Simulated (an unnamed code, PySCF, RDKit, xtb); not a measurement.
# Which structure has the formula C2H7FInO+?

Only the formula C2H7FInO+ is given (charge +1). Aim: find the structure of lowest free energy at 298.15 K, then its properties.

Plan: many cheap relaxations first (GFN2-xTB), then density-functional screening, relaxation at PBE-D3(BJ)/def2-SVP, vibrations and a final energy. The numbers are computed, not measured.

6 further runs of the same task are left out: 1 that didn't finish, 5 set aside as unsound or not needed.

### 1 Possible bonding patterns

All bonding patterns within simple valence rules are listed by program: one Lewis structure each, at most two rings and one unusual centre or charged pair. O–O, O–halogen and N–halogen bonds and N–N–N chains are not drawn. That gives 24 candidates, of which 1 could not be built in three dimensions.

c121 [CH3][InH][OH+]CF; c366 [OH2+][C@H]([InH2])CF; c367 C[O+]([InH2])CF; c424 C[OH+][CH2][InH][F]; c435 CC[OH+][InH][F]; c472 C[C@H](F)[OH+][InH2]; c487 [OH2+][C@H](F)[CH2][InH2]; c552 [CH3][In]([OH2+])[CH2]F; c593 [OH2+][CH2][InH][CH2]F; c634 [OH2+][InH][CH2]CF; c637 C[O+](C)[InH][F]; c662 C[OH+][InH][CH2]F; c684 C[CH2][In]([OH2+])[F]; c696 FCC[OH+][InH2]; c729 FC[OH+][CH2][InH2]; c824 [OH2+]C[C@H](F)[InH2]; c857 C[OH+][In]([CH3])[F]; c863 [OH2+]C[CH2][InH][F]; c904 [CH3][InH][C@H]([OH2+])F; c919 C[C@H]([OH2+])[InH][F]; c955 [CH3][In]([F])[CH2][OH2+]; c965 C[C@]([OH2+])(F)[InH2]; c970 C[C@H](F)[InH][OH2+].

Candidates are built by distance geometry, with a force field where one applies, in up to four conformers (letters a to d). 3 starts with atoms placed at random are added, to find patterns that the rules miss.

### 2 Search with GFN2-xTB

All 86 starts are relaxed the same way. One of them, c366a (enumerated, embedded by distance geometry), in full:

Contents of start.xyz:

```xyz
12
c366a
C     -0.837552     2.053596    -1.415419
C      0.351317     2.800860    -0.784361
F      1.091183     3.292830    -1.830338
In     0.272057     0.677973    -2.732882
O     -1.756776     1.551826    -0.512316
H     -2.540391     2.069060    -0.502163
H     -1.958174     0.577520    -0.634495
H     -1.374776     2.612288    -2.221416
H      1.729071     1.203706    -3.257954
H     -0.462567    -0.838929    -2.775117
H      0.948256     2.138842    -0.151911
H     -0.012407     3.701709    -0.216484
```

On the command line:

```bash
xtb start.xyz --gfn 2 --opt --chrg 1
```

What it wrote (excerpt; [...] marks lines left out):

```text
* xtb version 6.7.1
[...]
          :  # basis functions                  33          :
[...]
          :  # electrons                        30          :
[...]
          :  Hamiltonian                  GFN2-xTB          :
[...]
          :  net charge                          1          :
          :  unpaired electrons                  0          :
[...]
   *** convergence criteria satisfied after 11 iterations ***
[...]
   *** GEOMETRY OPTIMIZATION CONVERGED AFTER 44 ITERATIONS ***
[...]
   *** convergence criteria satisfied after 3 iterations ***
[...]
         ::                     SUMMARY                     ::
         :::::::::::::::::::::::::::::::::::::::::::::::::::::
         :: total energy             -17.384698718948 Eh    ::
         :: gradient norm              0.000342969827 Eh/a0 ::
         :: HOMO-LUMO gap              1.570301543131 eV    ::
         ::.................................................::
         :: SCC energy               -17.511163198526 Eh    ::
         :: -> isotropic ES            0.107374795366 Eh    ::
         :: -> anisotropic ES         -0.003954503047 Eh    ::
         :: -> anisotropic XC          0.006130630562 Eh    ::
         :: -> dispersion             -0.005572392245 Eh    ::
         :: repulsion energy           0.126464479578 Eh    ::
         :: add. restraining           0.000000000000 Eh    ::
         :: total charge               1.000000000000 e     ::
         :::::::::::::::::::::::::::::::::::::::::::::::::::::
[...]
        15        2.0000           -0.5505466             -14.9811 (HOMO)
        16                         -0.4928390             -13.4108 (LUMO)
[...]
          | TOTAL ENERGY              -17.384698718948 Eh   |
          | GRADIENT NORM               0.000342969827 Eh/α |
          | HOMO-LUMO GAP               1.570301543131 eV   |
           -------------------------------------------------
[...]
```

### 3 Distinct minima at GFN2-xTB

85 of the 86 relaxations converged; 23 ended on a minimum already found. 62 distinct structures remain, the lowest 22 here:

| label | start | SMILES after | spin | energy (kcal/mol) | note |
| --- | --- | --- | --- | --- | --- |
| c684d | drawn | C[CH2][In]([OH2+])[F] | singlet | 0.0 |  |
| c684b | drawn | C[CH2][In]([OH2+])[F] | singlet | 0.1 |  |
| c684c | drawn | C[CH2][In]([OH2+])[F] | singlet | 1.1 |  |
| c857d | drawn | C[OH+][In]([CH3])[F] | singlet | 14.5 |  |
| c857a | drawn | C[OH+][In]([CH3])[F] | singlet | 15.7 |  |
| c857b | drawn | C[OH+][In]([CH3])[F] | singlet | 16.0 |  |
| c435c | drawn | CC[OH+][InH][F] | singlet | 17.1 |  |
| c435d | drawn | CC[OH+][InH][F] | singlet | 18.6 |  |
| c637a | drawn | C[O+](C)[InH][F] | singlet | 25.9 |  |
| c637b | drawn | C[O+](C)[InH][F] | singlet | 26.5 |  |
| c634d | drawn | [OH2+][InH][CH2]CF | singlet | 31.2 |  |
| c472d | drawn | [CH3][CH]([OH])[F].[InH2] ‡ | singlet | 31.6 | loosely bound |
| c634b | drawn | [OH2+][InH][CH2]CF | singlet | 31.8 |  |
| c634c | drawn | [OH2+][InH][CH2]CF | singlet | 32.2 |  |
| c472b | drawn | [CH3][CH]([OH])[F].[InH2] ‡ | singlet | 32.8 | loosely bound |
| c121c | drawn | [CH3][InH].[OH][CH2][F] ‡ | singlet | 33.7 | loosely bound |
| c121b | drawn | [CH3][InH].[OH][CH2][F] ‡ | singlet | 33.9 | loosely bound |
| c970a | drawn | C[C@H](F)[InH][OH2+] | singlet | 35.0 |  |
| c121d | drawn | [CH3][InH].[OH][CH2][F] ‡ | singlet | 35.0 | loosely bound |
| c970b | drawn | C[C@H](F)[InH][OH2+] | singlet | 35.0 |  |
| c696d | drawn | FCC[OH+][InH2] | singlet | 35.3 |  |
| c696b | drawn | FCC[OH+][InH2] | singlet | 35.5 |  |

‡ marks the bonded skeleton alone, with all bonds drawn single: no Lewis structure was assigned that passes a check against the bond lengths.

### 4 Second filter: single points

A choice of the minima (the low ones first, few conformers of a pattern, up to a cap) and the lowest that fell apart get a single point at r2SCAN-D4/def2-SVP on the tight-binding geometry, and one at HF/STO-3G for comparison. The lowest singlets are also tried as triplets at the same geometry (label ending in t). Within 25 kcal/mol but not screened, among others: c684c, c857b. The first, c684d:

Contents of input.yaml:

```yaml
crystal:
  periodic: [false, false, false]
  atoms:
    - {symbol: C, position_ang: [-0.601876, -1.125511, 0.266891]}
    - {symbol: C, position_ang: [-0.010839, -0.120976, -0.623496]}
    - {symbol: F, position_ang: [2.879400, 1.305999, 2.193485]}
    - {symbol: In, position_ang: [1.714473, 1.111788, 0.580300]}
    - {symbol: O, position_ang: [2.996615, 3.037552, 0.130428]}
    - {symbol: H, position_ang: [0.117563, -1.874676, 0.608942]}
    - {symbol: H, position_ang: [-1.347859, -1.665065, -0.334644]}
    - {symbol: H, position_ang: [-1.136367, -0.689898, 1.114550]}
    - {symbol: H, position_ang: [0.608567, -0.493367, -1.435352]}
    - {symbol: H, position_ang: [-0.637287, 0.724554, -0.893955]}
    - {symbol: H, position_ang: [3.538397, 3.064797, 0.935549]}
    - {symbol: H, position_ang: [3.243134, 3.788984, -0.423246]}
basis:
  gaussian:
    orbitals: def2-SVP
total_charge: 1
hamiltonian:
  xc: r2scan
  dispersion: d4
scf:
  lower_state_search: "off"
output:
  orbitals: {seedname: orbitals}
```

On the command line:

```bash
dft run input.yaml --threads 2 --pin off --max-ram 4350MiB --events-out events.jsonl --progress --plain --runs-dir runs
```

What it wrote (excerpt; [...] marks lines left out):

```text
Warning: RAYON_NUM_THREADS=2 ignored (pool sized by the plan → 2); use --threads N
Functional definition: r2SCAN
  name "r2SCAN"
[...]
1329 factors; their error is unknown
[...]
mean field -12112.92955602 eV, -445.1419507450 hartree, gradient 3.8e-6 eV, S^2 0.000000; 0 other end points of the search recorded, 0 dependent functions left out
reference -12112.92957208 eV, -445.1419513354 hartree; 28, 28 occupied and 89, 89 virtual orbitals, 1329 factors
Total energy: -12112.97237960 eV, -445.1435244825 hartree
Checks for a lower state left out: stability, starts, cluster_reference, orbital_swaps, neighbouring_geometries, increment
```

Run time: 2.2 s. Hardware: 2 threads of Intel Xeon Platinum 8259CL at 2.50GHz (Skylake/Cascade Lake), shared host.

Relative energies in kcal/mol, each column from its lowest structure that stays in one piece:

| label | SMILES | spin | GFN2-xTB | HF/STO-3G | r2SCAN-D4/def2-SVP |
| --- | --- | --- | --- | --- | --- |
| c684b | C[CH2][In]([OH2+])[F] | singlet | 0.1 | 30.3 | 0.0 |
| c684d | C[CH2][In]([OH2+])[F] | singlet | 0.0 | 32.4 | 0.8 |
| c857d | C[OH+][In]([CH3])[F] | singlet | 14.5 | 5.2 | 5.3 |
| c857a | C[OH+][In]([CH3])[F] | singlet | 15.7 | 12.5 | 9.8 |
| c435d | CC[OH+][InH][F] | singlet | 18.6 | 0.0 | 10.3 |
| c435c | CC[OH+][InH][F] | singlet | 17.1 | 5.8 | 12.1 |
| c684bt | C[CH2][In]([OH2+])[F] | triplet | – | – | 72.0 |
| c274 | [CH]1[CH2][OH]1.[FH].[H][H].[In] ‡ | singlet | 55.7 | 165.6 | 96.3 |
| c857dt | C[OH+][In]([CH3])[F] | triplet | – | – | 101.6 |

‡ marks the bonded skeleton alone, with all bonds drawn single: no Lewis structure was assigned that passes a check against the bond lengths.

### 5 Patterns that tight binding lost

Some ordinary bonding patterns rearranged or fell apart under GFN2-xTB. Their starts are relaxed at r2SCAN-D4/def2-SVP instead (label ending in r). The first, c121ar:

Contents of input.yaml:

```yaml
crystal:
  periodic: [false, false, false]
  atoms:
    - {symbol: C, position_ang: [-2.419639, 0.980084, -1.353638]}
    - {symbol: C, position_ang: [1.268398, 1.958517, -0.783554]}
    - {symbol: F, position_ang: [0.348833, 2.439150, 0.065689]}
    - {symbol: In, position_ang: [-0.606640, 1.843779, -2.646048]}
    - {symbol: O, position_ang: [1.127508, 2.350374, -2.034306]}
    - {symbol: H, position_ang: [-2.057070, 0.658228, -0.331203]}
    - {symbol: H, position_ang: [-2.633096, 0.095584, -1.995182]}
    - {symbol: H, position_ang: [-3.258443, 1.710335, -1.221025]}
    - {symbol: H, position_ang: [-1.446475, 3.350364, -3.137413]}
    - {symbol: H, position_ang: [1.513927, 3.226341, -2.242027]}
    - {symbol: H, position_ang: [1.256646, 0.880768, -0.750733]}
    - {symbol: H, position_ang: [2.280158, 2.305310, -0.439210]}
basis:
  gaussian: {orbitals: def2-SVP}
relax: {f_tol: 0.01}
scf: {lower_state_search: off}
total_charge: 1
magnetization: {spin_polarized: false, initial_magnetization: 0}
hamiltonian: {xc: r2scan, dispersion: d4}
output: {orbitals: {seedname: orbitals}}
```

On the command line:

```bash
dft run input.yaml --threads 2 --pin off --max-ram 4350MiB --events-out events.jsonl --progress --plain --runs-dir runs
```

What it wrote (excerpt; [...] marks lines left out):

```text
Warning: RAYON_NUM_THREADS=2 ignored (pool sized by the plan → 2); use --threads N
[...]
[... 2 set-up lines as earlier in the session ...]
[...]
1329 factors; their error is unknown
[...]
mean field -12108.97937089 eV, -444.9967841193 hartree, gradient 6.0e-6 eV, S^2 0.000000; 0 other end points of the search recorded, 0 dependent functions left out
[...]
reference -12108.97938529 eV, -444.9967846485 hartree; 28, 28 occupied and 89, 89 virtual orbitals, 1329 factors
[...]
Atom 8 at    -1.061763     4.119133    -2.879563 Å, force     0.000814    -0.000699    -0.001294 eV/Å
Atom 9 at     1.584012     2.394748    -2.691531 Å, force     0.000464    -0.001416    -0.000163 eV/Å
Atom 10 at     1.044783     0.962817    -0.336466 Å, force    -0.000507    -0.000512    -0.000150 eV/Å
Atom 11 at     2.239476     2.326750    -0.592346 Å, force     0.000058     0.000438     0.000073 eV/Å
Dipole moment:     0.527571    -0.136416    -0.103750 e Å
Checks for a lower state left out: stability, starts, cluster_reference, orbital_swaps, neighbouring_geometries, increment
```

It took 91 s on 2 threads of Intel Xeon Platinum 8259CL at 2.50GHz (Skylake/Cascade Lake), shared host.

Energies at r2SCAN-D4/def2-SVP after that relaxation, from the lowest structure of the screen (which was not relaxed at this level):

| label | SMILES | spin | energy (kcal/mol) |
| --- | --- | --- | --- |
| c121ar | [CH3][InH].[OH][CH2][F] ‡ | singlet | 17.2 |
| c904ar | [CH3][In][CH]([OH])[F].[H][H] ‡ | singlet | 53.7 |

‡ marks the bonded skeleton alone, with all bonds drawn single: no Lewis structure was assigned that passes a check against the bond lengths.

### 6 Refinement at PBE-D3(BJ)/def2-SVP

6 candidates are relaxed at PBE-D3(BJ)/def2-SVP (chosen among the lowest in one piece). The first, c684b:

Contents of input.yaml:

```yaml
crystal:
  periodic: [false, false, false]
  atoms:
    - {symbol: C, position_ang: [-1.812739, -0.252079, -0.389651]}
    - {symbol: C, position_ang: [-1.015420, 0.790214, -1.044659]}
    - {symbol: F, position_ang: [2.239313, 1.344543, 1.802281]}
    - {symbol: In, position_ang: [0.930255, 1.364840, 0.289658]}
    - {symbol: O, position_ang: [2.496838, 3.012977, -0.326829]}
    - {symbol: H, position_ang: [-1.281172, -1.200825, -0.284631]}
    - {symbol: H, position_ang: [-2.665301, -0.442571, -1.057154]}
    - {symbol: H, position_ang: [-2.232288, 0.063057, 0.568637]}
    - {symbol: H, position_ang: [-1.452184, 1.783856, -1.085286]}
    - {symbol: H, position_ang: [-0.485761, 0.502419, -1.948104]}
    - {symbol: H, position_ang: [2.831389, 3.681810, -0.936474]}
    - {symbol: H, position_ang: [3.102548, 2.967471, 0.430219]}
basis:
  gaussian:
    orbitals: def2-SVP
total_charge: 1
magnetization:
  spin_polarized: false
  initial_magnetization: 0
hamiltonian:
  xc: pbe
  dispersion: d3bj
scf:
  lower_state_search: off
relax:
  f_tol: 0.003
```

On the command line:

```bash
dft run input.yaml --threads 2 --pin off --max-ram 4350MiB --events-out events.jsonl --progress --plain --runs-dir runs
```

What it wrote (excerpt; [...] marks lines left out):

```text
Warning: RAYON_NUM_THREADS=2 ignored (pool sized by the plan → 2); use --threads N
[...]
Functional definition: PBE
  name "PBE"
[...]
1329 factors; their error is unknown
[...]
mean field -12106.87343375 eV, -444.9193923567 hartree, gradient 1.0e-6 eV, S^2 0.000000; 0 other end points of the search recorded, 0 dependent functions left out
[...]
reference -12106.87348754 eV, -444.9193943335 hartree; 28, 28 occupied and 89, 89 virtual orbitals, 1329 factors
[...]
Atom 8 at    -1.273341     1.873191    -1.014749 Å, force    -0.000115     0.000310     0.000087 eV/Å
Atom 9 at    -0.307864     0.611102    -1.872235 Å, force     0.000117    -0.000109    -0.000194 eV/Å
Atom 10 at     2.449506     3.491226    -1.095384 Å, force    -0.000036     0.000072    -0.000191 eV/Å
Atom 11 at     3.069392     3.021083     0.290684 Å, force    -0.000207    -0.000129    -0.000092 eV/Å
Dipole moment:    -0.101715     0.491401    -0.834770 e Å
Checks for a lower state left out: stability, starts, cluster_reference, orbital_swaps, neighbouring_geometries, increment
```

Wall time 27 s (2 threads of Intel Xeon Platinum 8259CL at 2.50GHz (Skylake/Cascade Lake), shared host).

Energy change by step (eV): 0.0000, -0.1848, -0.2663, -0.2720, -0.2721, -0.2771, -0.2803, -0.2807, -0.2809, -0.2810, -0.2810, -0.2810, -0.2810.

After the run. Bond lengths: C1–C2 1.519 Å, C2–In4 2.171 Å, F3–In4 1.947 Å, In4–O5 2.282 Å, C1–H6 1.107 Å, C1–H7 1.112 Å, C1–H8 1.107 Å, C2–H9 1.109 Å, C2–H10 1.109 Å, O5–H11 0.977 Å, O5–H12 0.981 Å. Some angles: C1–C2–In4 114.3°, C2–In4–F3 163.0°, C2–In4–O5 115.9°, F3–In4–O5 81.0°, C1–C2–H9 114.2°, C1–C2–H10 114.2°, In4–C2–H9 101.9°, In4–C2–H10 101.9°, C2–C1–H6 113.1°, C2–C1–H7 107.4°.

### 7 After refinement

| label | spin | r2SCAN-D4/def2-SVP (kcal/mol) | PBE-D3(BJ)/def2-SVP, relaxed (kcal/mol) | time | note |
| --- | --- | --- | --- | --- | --- |
| c684d | singlet | 0.8 | 0.0 | 47 s | same minimum as c684b |
| c684b | singlet | 0.0 | 0.0 | 27 s |  |
| c857d | singlet | 5.3 | 8.6 | 65 s |  |
| c857a | singlet | 9.8 | 8.6 | 73 s | same minimum as c857d |
| c435d | singlet | 10.3 | 15.2 | 39 s |  |
| c435c | singlet | 12.1 | 16.0 | 55 s |  |

c684d: Bond lengths: C1–C2 1.519 Å, C2–In4 2.171 Å, F3–In4 1.947 Å, In4–O5 2.282 Å, C1–H6 1.107 Å, C1–H7 1.112 Å, C1–H8 1.107 Å, C2–H9 1.109 Å, C2–H10 1.109 Å, O5–H11 0.981 Å, O5–H12 0.977 Å. Some angles: C1–C2–In4 114.3°, C2–In4–F3 163.1°, C2–In4–O5 115.9°, F3–In4–O5 81.0°, C1–C2–H9 114.2°, C1–C2–H10 114.2°, In4–C2–H9 101.9°, In4–C2–H10 101.9°, C2–C1–H6 113.1°, C2–C1–H7 107.4°.

c684b: Bond lengths: C1–C2 1.519 Å, C2–In4 2.171 Å, F3–In4 1.947 Å, In4–O5 2.282 Å, C1–H6 1.107 Å, C1–H7 1.112 Å, C1–H8 1.107 Å, C2–H9 1.109 Å, C2–H10 1.109 Å, O5–H11 0.977 Å, O5–H12 0.981 Å. Some angles: C1–C2–In4 114.3°, C2–In4–F3 163.0°, C2–In4–O5 115.9°, F3–In4–O5 81.0°, C1–C2–H9 114.2°, C1–C2–H10 114.2°, In4–C2–H9 101.9°, In4–C2–H10 101.9°, C2–C1–H6 113.1°, C2–C1–H7 107.4°.

c857d: Bond lengths: C2–In4 2.124 Å, F3–In4 1.943 Å, C1–O5 1.452 Å, In4–O5 2.235 Å, C1–H6 1.107 Å, C1–H7 1.105 Å, C1–H8 1.107 Å, O5–H9 0.982 Å, C2–H10 1.105 Å, C2–H11 1.106 Å, C2–H12 1.106 Å. Some angles: C2–In4–F3 160.7°, C2–In4–O5 117.6°, F3–In4–O5 81.7°, C1–O5–In4 139.3°, In4–C2–H10 107.4°, In4–C2–H11 106.9°, In4–C2–H12 107.0°, C1–O5–H9 112.2°, In4–O5–H9 108.5°, O5–C1–H6 110.0°.

c857a: Bond lengths: C2–In4 2.125 Å, F3–In4 1.943 Å, C1–O5 1.452 Å, In4–O5 2.236 Å, C1–H6 1.107 Å, C1–H7 1.105 Å, C1–H8 1.107 Å, O5–H9 0.982 Å, C2–H10 1.105 Å, C2–H11 1.106 Å, C2–H12 1.106 Å. Some angles: C2–In4–F3 160.6°, C2–In4–O5 117.7°, F3–In4–O5 81.7°, C1–O5–In4 139.3°, In4–C2–H10 107.4°, In4–C2–H11 107.1°, In4–C2–H12 106.9°, C1–O5–H9 112.2°, In4–O5–H9 108.5°, O5–C1–H6 110.0°.

### 8 Harmonic analysis of the finalists

The lowest few in one piece go on as finalists (c435c drops out). Harmonic vibrations at PBE-D3(BJ)/def2-SVP test each finalist and give the zero-point energy and the thermal terms. The first, c684b:

Contents of input.yaml:

```yaml
crystal:
  periodic: [false, false, false]
  atoms:
    - {symbol: C, position_ang: [-1.752729, -0.202773, -0.400086]}
    - {symbol: C, position_ang: [-0.810549, 0.869787, -0.917888]}
    - {symbol: F, position_ang: [2.140628, 1.235024, 1.865396]}
    - {symbol: In, position_ang: [0.878719, 1.277960, 0.383305]}
    - {symbol: O, position_ang: [2.330076, 2.883546, -0.339231]}
    - {symbol: H, position_ang: [-1.268753, -1.192515, -0.295022]}
    - {symbol: H, position_ang: [-2.567876, -0.318377, -1.147390]}
    - {symbol: H, position_ang: [-2.231732, 0.066459, 0.560608]}
    - {symbol: H, position_ang: [-1.273341, 1.873191, -1.014749]}
    - {symbol: H, position_ang: [-0.307864, 0.611102, -1.872235]}
    - {symbol: H, position_ang: [2.449506, 3.491226, -1.095384]}
    - {symbol: H, position_ang: [3.069392, 3.021083, 0.290684]}
basis:
  gaussian: {orbitals: def2-SVP}
phonons: {}
hamiltonian: {xc: pbe, dispersion: d3bj}
magnetization: {spin_polarized: false, initial_magnetization: 0}
scf: {lower_state_search: "off"}
total_charge: 1
```

On the command line:

```bash
dft run input.yaml --threads 2 --pin off --max-ram 4350MiB --events-out events.jsonl --progress --plain --runs-dir runs
```

What it wrote (excerpt; [...] marks lines left out):

```text
Warning: RAYON_NUM_THREADS=2 ignored (pool sized by the plan → 2); use --threads N
[... 2 set-up lines as earlier in the session ...]
[...]
1329 factors; their error is unknown
[...]
mean field -12107.14953872 eV, -444.9295390274 hartree, gradient 1.7e-6 eV, S^2 0.000000; 0 other end points of the search recorded, 0 dependent functions left out
[...]
reference -12107.14959249 eV, -444.9295410034 hartree; 28, 28 occupied and 89, 89 virtual orbitals, 1329 factors
[...]
Atom 11 at     3.069392     3.021083     0.290684 Å, force    -0.000200    -0.000131    -0.000080 eV/Å
Dipole moment:    -0.101715     0.491401    -0.834770 e Å
Vibrations: 15.44 59.53 89.61 112.08 129.61 231.87 247.02 317.87 360.88 435.99 492.99 625.35 674.25 929.41 935.39 1034.55 1144.26 1194.10 1343.48 1382.26 1404.20 1419.49 1528.00 2977.74 3007.68 3063.38 3077.80 3100.90 3643.00 3753.75 cm⁻¹, zero-point energy 2.401071 eV
Checks for a lower state left out: stability, starts, cluster_reference, orbital_swaps, neighbouring_geometries, increment
```

It took 1.9 min on 2 threads of Intel Xeon Platinum 8259CL at 2.50GHz (Skylake/Cascade Lake), shared host.

### 9 Thermal terms of the finalists

At 298.15 K and 1 atm, ideal gas, rigid rotor and harmonic oscillator:

| label | SMILES | spin | point group | lowest mode (cm⁻¹) | zero-point (kcal/mol) | G − E (kcal/mol) |
| --- | --- | --- | --- | --- | --- | --- |
| c684b | C[CH2][In]([OH2+])[F] | singlet | Cs | 15 | 55.4 | 32.2 |
| c857d | C[OH+][In]([CH3])[F] | singlet | C1 | 15 | 55.6 | 31.4 |
| c435d | CC[OH+][InH][F] | singlet | C1 | 35 | 54.8 | 32.6 |

Chiral structures get −RT ln 2 for their mirror image.

### 10 Last filter: a higher level

Single points at CCSD(T)/def2-SVP + MP2/def2-TZVPP - MP2/def2-SVP on the refined geometries decide the order.

c684b, CCSD(T)/def2-SVP:

Edit input.yaml of step 8 so:

```diff
@@ -16,7 +16,7 @@
 basis:
-  gaussian: {orbitals: def2-SVP}
-phonons: {}
-hamiltonian: {xc: pbe, dispersion: d3bj}
-magnetization: {spin_polarized: false, initial_magnetization: 0}
-scf: {lower_state_search: "off"}
+  gaussian:
+    orbitals: def2-SVP
 total_charge: 1
+correlation:
+  method: ccsd_t
+  frozen_orbitals: {In: 4, F: 1, O: 1, H: 0, C: 1}
```

On the command line:

```bash
dft run input.yaml --threads 2 --pin off --max-ram 4350MiB --events-out events.jsonl --progress --plain --runs-dir runs
```

What it wrote (excerpt; [...] marks lines left out):

```text
Warning: RAYON_NUM_THREADS=2 ignored (pool sized by the plan → 2); use --threads N
Functional definition: HF
  name "HF"
[...]
1254 factors; integrals over basis functions are off by at most 1.1e-3 eV
[...]
mean field -12052.74653955 eV, -442.9302656833 hartree, gradient 2.1e-6 eV, S^2 0.000000; 0 other end points of the search recorded, 0 dependent functions left out
8 core orbitals not correlated: weight in the atoms' cores, before any rotation towards them, 1.000 or more for the frozen orbitals, at most 0.000 for the correlated occupied ones
reference -12052.74653955 eV, -442.9302656833 hartree; 20, 20 occupied and 89, 89 virtual orbitals, 1254 factors
second order -20.51228251 eV of doubles, -0.00000000 eV of singles
cycle   1  -20.99923401 eV  change   -4.9e-1 eV  update   1.1e-1
[...]
cycle   9  -21.65272366 eV  change    2.4e-5 eV  update   3.4e-5
perturbative correction -0.53145890 eV, -0.0195307544 hartree
Total energy: -12074.93072211 eV, -443.7455193554 hartree
```

Run time: 20 s. Hardware: 2 threads of Intel Xeon Platinum 8259CL at 2.50GHz (Skylake/Cascade Lake), shared host; peak memory 0.76 GiB.

(Part 1 of 2 ends here.)
